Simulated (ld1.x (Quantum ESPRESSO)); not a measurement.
# An RRKJ potential for Ga, from input to tests, part 2 of 2

Task: generate the file, and judge it by its errors in other configurations, its logarithmic derivatives, its ghosts and its cutoff.

ld1.x (Quantum ESPRESSO) 7.5; LDA (PW92), scalar-relativistic. Earlier steps stand in the parts before.

## Step 3: Testing the new file in other configurations

Input file Ga.test.in:

```
 &input
   title='Ga', zed=31., rel=1, dft='PW', iswitch=2,
   config='[Ar] 3d10 4s1.75 4p1.25 4d-2'
 /
 &test
   file_pseudo='Ga.UPF', nconf=10,
   configts(1)='4s1.75 4p1.25',
   configts(2)='4s2 4p1',
   configts(3)='4s2 4p0',
   configts(4)='4s1 4p0',
   configts(5)='4s2 4p0.5',
   configts(6)='4s1 4p1',
   configts(7)='4s2 4p1.3',
   configts(8)='4s1 4p2',
   configts(9)='4s1.75 4p1.25', lsdts(9)=1,
   configts(10)='4s2 4p1', lsdts(10)=1
 /
```

Run with:

```
ld1.x < Ga.test.in > Ga.test.out
```

Ga.test.out, the pseudopotential blocks:

```text
     ---------------------- Testing the pseudopotential ----------------------

     Ga
     scalar relativistic calculation

     atomic number is 31.00   valence charge is  3.00
     dft =PW   lsd =0 sic =0 latt =0  beta=0.20 tr2=1.0E-14
     mesh =1205 r(mesh) = 101.09016 xmin = -7.00 dx = 0.01250

     n l     nl             e AE (Ry)        e PS (Ry)    De AE-PS (Ry)
     1 0     4S   1( 1.75)       -0.69576       -0.69576        0.00000
     2 1     4P   1( 1.25)       -0.21591       -0.21591        0.00000

     eps = 7.8E-15  iter = 11

     Etot =   -3882.124470 Ry,   -1941.062235 Ha,  -52818.994198 eV
     Etotps =    -7.224387 Ry,      -3.612194 Ha,     -98.292794 eV

     Ekin =       1.575022 Ry,       0.787511 Ha,      21.429272 eV
     Encl =      -8.201566 Ry,      -4.100783 Ha,    -111.587988 eV
     Ehrt =       3.010627 Ry,       1.505314 Ha,      40.961670 eV
     Ecxc =      -4.649739 Ry,      -2.324870 Ha,     -63.262922 eV
     (Ecc =      -2.962652 Ry,      -1.481326 Ha,     -40.308935 eV)
     Epseu=       1.041268 Ry,       0.520634 Ha,      14.167174 eV

     ---------------------- End of pseudopotential test ----------------------

     ---------------------- Testing the pseudopotential ----------------------

     Ga
     scalar relativistic calculation

     atomic number is 31.00   valence charge is  3.00
     dft =PW   lsd =0 sic =0 latt =0  beta=0.20 tr2=1.0E-14
     mesh =1205 r(mesh) = 101.09016 xmin = -7.00 dx = 0.01250

     n l     nl             e AE (Ry)        e PS (Ry)    De AE-PS (Ry)
     1 0     4S   1( 2.00)       -0.67400       -0.67329       -0.00071
     2 1     4P   1( 1.00)       -0.20088       -0.20072       -0.00016

     eps = 5.2E-15  iter =  8

     Etot =   -3882.243583 Ry,   -1941.121791 Ha,  -52820.614817 eV
     Etotps =    -7.343445 Ry,      -3.671723 Ha,     -99.912661 eV
     dEtot_ae =      -0.119113 Ry
     dEtot_ps =      -0.119058 Ry,   Delta E=      -0.000055 Ry

     Ekin =       1.531214 Ry,       0.765607 Ha,      20.833222 eV
     Encl =      -8.352849 Ry,      -4.176424 Ha,    -113.646298 eV
     Ehrt =       3.071982 Ry,       1.535991 Ha,      41.796446 eV
     Ecxc =      -4.688835 Ry,      -2.344418 Ha,     -63.794857 eV
     (Ecc =      -2.962652 Ry,      -1.481326 Ha,     -40.308935 eV)
     Epseu=       1.095044 Ry,       0.547522 Ha,      14.898827 eV

     ---------------------- End of pseudopotential test ----------------------

     ---------------------- Testing the pseudopotential ----------------------

     Ga
     scalar relativistic calculation

     atomic number is 31.00   valence charge is  3.00
     dft =PW   lsd =0 sic =0 latt =0  beta=0.20 tr2=1.0E-14
     mesh =1205 r(mesh) = 101.09016 xmin = -7.00 dx = 0.01250

     n l     nl             e AE (Ry)        e PS (Ry)    De AE-PS (Ry)
     1 0     4S   1( 2.00)       -1.22402       -1.22631        0.00229
     2 1     4P   1( 0.00)       -0.68347       -0.68502        0.00155

     eps = 4.2E-15  iter =  7

     Etot =   -3881.811222 Ry,   -1940.905611 Ha,  -52814.732244 eV
     Etotps =    -6.910678 Ry,      -3.455339 Ha,     -94.024570 eV
     dEtot_ae =       0.313248 Ry
     dEtot_ps =       0.313709 Ry,   Delta E=      -0.000461 Ry

     Ekin =       1.118906 Ry,       0.559453 Ha,      15.223491 eV
     Encl =      -6.457702 Ry,      -3.228851 Ha,     -87.861512 eV
     Ehrt =       1.635094 Ry,       0.817547 Ha,      22.246588 eV
     Ecxc =      -4.292335 Ry,      -2.146167 Ha,     -58.400192 eV
     (Ecc =      -2.962652 Ry,      -1.481326 Ha,     -40.308935 eV)
     Epseu=       1.085358 Ry,       0.542679 Ha,      14.767055 eV

     ---------------------- End of pseudopotential test ----------------------

     ---------------------- Testing the pseudopotential ----------------------

     Ga
     scalar relativistic calculation

     atomic number is 31.00   valence charge is  3.00
     dft =PW   lsd =0 sic =0 latt =0  beta=0.20 tr2=1.0E-14
     mesh =1205 r(mesh) = 101.09016 xmin = -7.00 dx = 0.01250

     n l     nl             e AE (Ry)        e PS (Ry)    De AE-PS (Ry)
     1 0     4S   1( 1.00)       -1.94570       -1.96461        0.01891  !
     2 1     4P   1( 0.00)       -1.32541       -1.33889        0.01348  !

     eps = 7.2E-15  iter =  6

     Etot =   -3880.231156 Ry,   -1940.115578 Ha,  -52793.234354 eV
     Etotps =    -5.320986 Ry,      -2.660493 Ha,     -72.395707 eV
     dEtot_ae =       1.893314 Ry
     dEtot_ps =       1.903401 Ry,   Delta E=      -0.010087 Ry

     Ekin =       0.648911 Ry,       0.324456 Ha,       8.828888 eV
     Encl =      -3.446788 Ry,      -1.723394 Ha,     -46.895933 eV
     Ehrt =       0.437955 Ry,       0.218978 Ha,       5.958683 eV
     Ecxc =      -3.644835 Ry,      -1.822418 Ha,     -49.590512 eV
     (Ecc =      -2.962652 Ry,      -1.481326 Ha,     -40.308935 eV)
     Epseu=       0.683770 Ry,       0.341885 Ha,       9.303167 eV

     ---------------------- End of pseudopotential test ----------------------

     ---------------------- Testing the pseudopotential ----------------------

     Ga
     scalar relativistic calculation

     atomic number is 31.00   valence charge is  3.00
     dft =PW   lsd =0 sic =0 latt =0  beta=0.20 tr2=1.0E-14
     mesh =1205 r(mesh) = 101.09016 xmin = -7.00 dx = 0.01250

     n l     nl             e AE (Ry)        e PS (Ry)    De AE-PS (Ry)
     1 0     4S   1( 2.00)       -0.93323       -0.93334        0.00011
     2 1     4P   1( 0.50)       -0.42757       -0.42775        0.00018

     eps = 3.1E-16  iter =  9

     Etot =   -3882.087941 Ry,   -1941.043970 Ha,  -52818.497196 eV
     Etotps =    -7.187809 Ry,      -3.593904 Ha,     -97.795121 eV
     dEtot_ae =       0.036529 Ry
     dEtot_ps =       0.036578 Ry,   Delta E=      -0.000049 Ry

     Ekin =       1.367715 Ry,       0.683858 Ha,      18.608713 eV
     Encl =      -7.482256 Ry,      -3.741128 Ha,    -101.801274 eV
     Ehrt =       2.335069 Ry,       1.167534 Ha,      31.770229 eV
     Ecxc =      -4.506312 Ry,      -2.253156 Ha,     -61.311505 eV
     (Ecc =      -2.962652 Ry,      -1.481326 Ha,     -40.308935 eV)
     Epseu=       1.097975 Ry,       0.548988 Ha,      14.938716 eV

     ---------------------- End of pseudopotential test ----------------------

     ---------------------- Testing the pseudopotential ----------------------

     Ga
     scalar relativistic calculation

     atomic number is 31.00   valence charge is  3.00
     dft =PW   lsd =0 sic =0 latt =0  beta=0.20 tr2=1.0E-14
     mesh =1205 r(mesh) = 101.09016 xmin = -7.00 dx = 0.01250

     n l     nl             e AE (Ry)        e PS (Ry)    De AE-PS (Ry)
     1 0     4S   1( 1.00)       -1.30447       -1.31106        0.00659  !
     2 1     4P   1( 1.00)       -0.74925       -0.75277        0.00351

     eps = 4.4E-15  iter = 10

     Etot =   -3881.263599 Ry,   -1940.631799 Ha,  -52807.281452 eV
     Etotps =    -6.361114 Ry,      -3.180557 Ha,     -86.547371 eV
     dEtot_ae =       0.860871 Ry
     dEtot_ps =       0.863273 Ry,   Delta E=      -0.002402 Ry

     Ekin =       1.345812 Ry,       0.672906 Ha,      18.310710 eV
     Encl =      -5.866283 Ry,      -2.933142 Ha,     -79.814847 eV
     Ehrt =       1.469863 Ry,       0.734932 Ha,      19.998509 eV
     Ecxc =      -4.136565 Ry,      -2.068283 Ha,     -56.280840 eV
     (Ecc =      -2.962652 Ry,      -1.481326 Ha,     -40.308935 eV)
     Epseu=       0.826058 Ry,       0.413029 Ha,      11.239096 eV

     ---------------------- End of pseudopotential test ----------------------

     ---------------------- Testing the pseudopotential ----------------------

     Ga
     scalar relativistic calculation

     atomic number is 31.00   valence charge is  3.00
     dft =PW   lsd =0 sic =0 latt =0  beta=0.20 tr2=1.0E-14
     mesh =1205 r(mesh) = 101.09016 xmin = -7.00 dx = 0.01250

     n l     nl             e AE (Ry)        e PS (Ry)    De AE-PS (Ry)
     1 0     4S   1( 2.00)       -0.54006       -0.53928       -0.00078
     2 1     4P   1( 1.30)       -0.08453       -0.08442       -0.00011

     eps = 8.9E-15  iter = 13

     Etot =   -3882.285942 Ry,   -1941.142971 Ha,  -52821.191141 eV
     Etotps =    -7.385764 Ry,      -3.692882 Ha,    -100.488443 eV
     dEtot_ae =      -0.161472 Ry
     dEtot_ps =      -0.161377 Ry,   Delta E=      -0.000095 Ry

     Ekin =       1.587560 Ry,       0.793780 Ha,      21.599848 eV
     Encl =      -8.783646 Ry,      -4.391823 Ha,    -119.507596 eV
     Ehrt =       3.498259 Ry,       1.749130 Ha,      47.596241 eV
     Ecxc =      -4.777061 Ry,      -2.388530 Ha,     -64.995224 eV
     (Ecc =      -2.962652 Ry,      -1.481326 Ha,     -40.308935 eV)
     Epseu=       1.089124 Ry,       0.544562 Ha,      14.818287 eV

     ---------------------- End of pseudopotential test ----------------------

     ---------------------- Testing the pseudopotential ----------------------

     Ga
     scalar relativistic calculation

     atomic number is 31.00   valence charge is  3.00
     dft =PW   lsd =0 sic =0 latt =0  beta=0.20 tr2=1.0E-14
     mesh =1205 r(mesh) = 101.09016 xmin = -7.00 dx = 0.01250

     n l     nl             e AE (Ry)        e PS (Ry)    De AE-PS (Ry)
     1 0     4S   1( 1.00)       -0.75531       -0.75751        0.00221
     2 1     4P   1( 2.00)       -0.25684       -0.25738        0.00054

     eps = 1.2E-15  iter =  9

     Etot =   -3881.757498 Ry,   -1940.878749 Ha,  -52814.001299 eV
     Etotps =    -6.856758 Ry,      -3.428379 Ha,     -93.290951 eV
     dEtot_ae =       0.366971 Ry
     dEtot_ps =       0.367629 Ry,   Delta E=      -0.000657 Ry

     Ekin =       1.726918 Ry,       0.863459 Ha,      23.495917 eV
     Encl =      -7.764931 Ry,      -3.882466 Ha,    -105.647270 eV
     Ehrt =       2.855493 Ry,       1.427746 Ha,      38.850959 eV
     Ecxc =      -4.541971 Ry,      -2.270986 Ha,     -61.796669 eV
     (Ecc =      -2.962652 Ry,      -1.481326 Ha,     -40.308935 eV)
     Epseu=       0.867733 Ry,       0.433867 Ha,      11.806111 eV

     ---------------------- End of pseudopotential test ----------------------

     ---------------------- Testing the pseudopotential ----------------------

     Ga
     scalar relativistic calculation

     atomic number is 31.00   valence charge is  3.00
     dft =PW   lsd =1 sic =0 latt =0  beta=0.20 tr2=1.0E-14
     mesh =1205 r(mesh) = 101.09016 xmin = -7.00 dx = 0.01250

     n l     nl             e AE (Ry)        e PS (Ry)    De AE-PS (Ry)
     1 0     4S   1( 1.00)       -0.71997       -0.72010        0.00014
     2 1     4P   1( 1.25)       -0.23898       -0.23896       -0.00002
     1 0     4S   2( 0.75)       -0.65007       -0.64999       -0.00008
     2 1     4P   2( 0.00)       -0.17367       -0.17373        0.00006

     eps = 2.3E-15  iter = 12

     Etot =   -3882.148992 Ry,   -1941.074496 Ha,  -52819.327841 eV
     Etotps =    -7.248910 Ry,      -3.624455 Ha,     -98.626452 eV
     dEtot_ae =      -0.024522 Ry
     dEtot_ps =      -0.024523 Ry,   Delta E=       0.000001 Ry

     Ekin =       1.592989 Ry,       0.796495 Ha,      21.673720 eV
     Encl =      -8.232454 Ry,      -4.116227 Ha,    -112.008236 eV
     Ehrt =       3.031807 Ry,       1.515903 Ha,      41.249829 eV
     Ecxc =      -4.684029 Ry,      -2.342015 Ha,     -63.729463 eV
     (Ecc =      -2.962652 Ry,      -1.481326 Ha,     -40.308935 eV)
     Epseu=       1.042777 Ry,       0.521388 Ha,      14.187698 eV

     ---------------------- End of pseudopotential test ----------------------

     ---------------------- Testing the pseudopotential ----------------------

     Ga
     scalar relativistic calculation

     atomic number is 31.00   valence charge is  3.00
     dft =PW   lsd =1 sic =0 latt =0  beta=0.20 tr2=1.0E-14
     mesh =1205 r(mesh) = 101.09016 xmin = -7.00 dx = 0.01250

     n l     nl             e AE (Ry)        e PS (Ry)    De AE-PS (Ry)
     1 0     4S   1( 1.00)       -0.69006       -0.68940       -0.00066
     2 1     4P   1( 1.00)       -0.21751       -0.21732       -0.00018
     1 0     4S   2( 1.00)       -0.64794       -0.64719       -0.00075
     2 1     4P   2( 0.00)       -0.17458       -0.17447       -0.00012

     eps = 3.1E-16  iter = 10

     Etot =   -3882.254219 Ry,   -1941.127110 Ha,  -52820.759536 eV
     Etotps =    -7.354065 Ry,      -3.677032 Ha,    -100.057146 eV
     dEtot_ae =      -0.129750 Ry
     dEtot_ps =      -0.129678 Ry,   Delta E=      -0.000072 Ry

     Ekin =       1.539165 Ry,       0.769583 Ha,      20.941409 eV
     Encl =      -8.367835 Ry,      -4.183918 Ha,    -113.850202 eV
     Ehrt =       3.082588 Ry,       1.541294 Ha,      41.940746 eV
     Ecxc =      -4.704163 Ry,      -2.352082 Ha,     -64.003403 eV
     (Ecc =      -2.962652 Ry,      -1.481326 Ha,     -40.308935 eV)
     Epseu=       1.096181 Ry,       0.548091 Ha,      14.914304 eV

     ---------------------- End of pseudopotential test ----------------------
```

Energies count from the reference configuration 4s1.75 4p1.25; the error is all-electron less pseudo. Spin-polarised rows fill open shells by Hund's rule and count from the unpolarised reference.

```csv
valence configuration,charge,ΔE all-electron (eV),error AE − PS (meV)
4s2 4p1,0,-1.621,-0.7
4s2 4p0,+1,4.262,-6.3
4s1 4p0,+2,25.760,-137
4s2 4p0.5,+0.5,0.497,-0.7
4s1 4p1,+1,11.713,-33
4s2 4p1.3,-0.3,-2.197,-1.3
4s1 4p2,0,4.993,-8.9
4s1.75 4p1.25 (spin-polarised),0,-0.334,0.0
4s2 4p1 (spin-polarised),0,-1.765,-1.0
```

## Step 4: Logarithmic derivatives

Taken from the files of the generation run. The phase is arctan(r·u′/u) with u = r·R, unwrapped, with energies in Ry. A pole is an energy at which the radial function vanishes at the test radius. The pseudo phase is shifted by a multiple of π to meet the all-electron one at the reference energy. Levels narrower than the energy grid can be missing from the poles. The last column is the largest difference on the grid between −1 and +1 Ry.

| channel | radius (bohr) | reference (Ry) | poles AE | poles PS | window around the reference with phases within 0.05 rad (Ry) | largest difference near zero (rad) |
| --- | --- | --- | --- | --- | --- | --- |
| s | 2.45 | -0.70 | 0.75 | 0.70, 3.82 | below 1.9 | 0.010 |
| p | 2.45 | -0.22 | 1.92 | 1.84 | below 3.3 | 0.005 |
| d | 2.45 | -0.15 | -1.41, 4.04 | 2.49 | -1.1 to 0.5 | 0.252 |

Phases (rad) along the scan:

| E (Ry) | d AE | d PS | p AE | p PS |
| --- | --- | --- | --- | --- |
| -3.00 | 1.338 | -1.778 | 1.304 | 1.303 |
| -2.52 | 1.314 | -1.792 | 1.272 | 1.271 |
| -2.04 | 1.271 | -1.810 | 1.226 | 1.224 |
| -1.56 | 0.887 | -1.833 | 1.152 | 1.151 |
| -1.08 | -1.821 | -1.864 | 1.018 | 1.016 |
| -0.60 | -1.903 | -1.911 | 0.701 | 0.700 |
| -0.12 | -1.990 | -1.990 | -0.175 | -0.175 |
| 0.36 | -2.130 | -2.154 | -1.028 | -1.031 |
| 0.84 | -2.426 | -2.678 | -1.337 | -1.342 |
| 1.32 | -3.143 | -3.990 | -1.474 | -1.481 |
| 1.80 | -3.983 | -4.501 | -1.554 | -1.565 |
| 2.28 | -4.356 | -4.668 | -1.613 | -1.629 |
| 2.76 | -4.522 | -4.755 | -1.663 | -1.688 |
| 3.24 | -4.616 | -4.815 | -1.712 | -1.757 |
| 3.72 | -4.679 | -4.866 | -1.770 | -1.859 |
| 4.20 | -4.728 | -4.915 | -1.848 | -2.068 |
| 4.68 | -4.771 | -4.971 | -1.976 | -2.766 |

## Step 5: Cutoff and ghost test in a Bessel basis

This step uses the generator's waves and projectors in a separate script. Basis: spherical Bessel functions vanishing at 20 bohr, q² up to the cutoff; potential fixed at the reference.

All-electron valence levels (Ry): 4s -0.6958, 4p -0.2159. The lowest levels of each channel (Ry) by cutoff; the last column sums, over occupied levels, occupation times the distance from the level at 400 Ry. A positive value at high cutoff is not a bound level.

| cutoff (Ry) | s #1 | p #1 | d #1 | f #1 | Σ f·Δε (mRy) |
| --- | --- | --- | --- | --- | --- |
| 8 | -0.6611 | -0.2076 | -0.0119 | 0.1045 | 71.2 |
| 15 | -0.6879 | -0.2136 | -0.0655 | 0.1045 | 16.6 |
| 21 | -0.6889 | -0.2155 | -3.1156 | 0.1045 | 12.5 |
| 30 | -0.6912 | -0.2159 | -10.5614 | 0.1045 | 8.1 |
| 35 | -0.6931 | -0.2159 | -12.2674 | 0.1045 | 4.7 |
| 45 | -0.6952 | -0.2159 | -12.6062 | 0.1045 | 1.1 |
| 50 | -0.6956 | -0.2159 | -12.6267 | 0.1045 | 0.3 |
| 60 | -0.6958 | -0.2159 | -12.6643 | 0.1045 | 0.0 |
| 400 | -0.6958 | -0.2159 | -12.6785 | 0.1045 | 0.0 |

The sum stays within 10 mRy from 30 Ry and within 1 mRy from 50 Ry. The sum leaves out empty levels, which can need more. Ghost test: ghost state, bound below the all-electron valence or empty levels of the same l: d at -172.5 eV.

## Step 6: Outcome

This closing draws on all 2 parts.

```
                                                quantity                  value
               cutoffs for 10 and 1 mRy, occupied levels        30 Ry and 50 Ry
                                            bound ghosts        d at -172.50 eV
         largest test error (AE − PS), unpolarised tests  -137 meV, for 4s1 4p0
largest phase difference near zero energy, channels read              0.252 rad
```

In words: It has a bound ghost (d), a state that the atom doesn't have, and that rules the file out. The worst unpolarised test, 4s1 4p0, is off by 137 meV on 25.8 eV; by total energies transferability rates as poor. By its cutoff, 30 Ry for the looser tolerance, it is soft on the atom at that tolerance. The slowest occupied level is 4s: taken alone it needs 45 Ry to come within 1 mRy, against 21 Ry for 4p. All of this concerns the isolated atom, not yet a solid.

Timing: the calculation behind this took 1.2 s of wall time on one thread of Arm Neoverse V2. The machine was shared, so the time is rough.
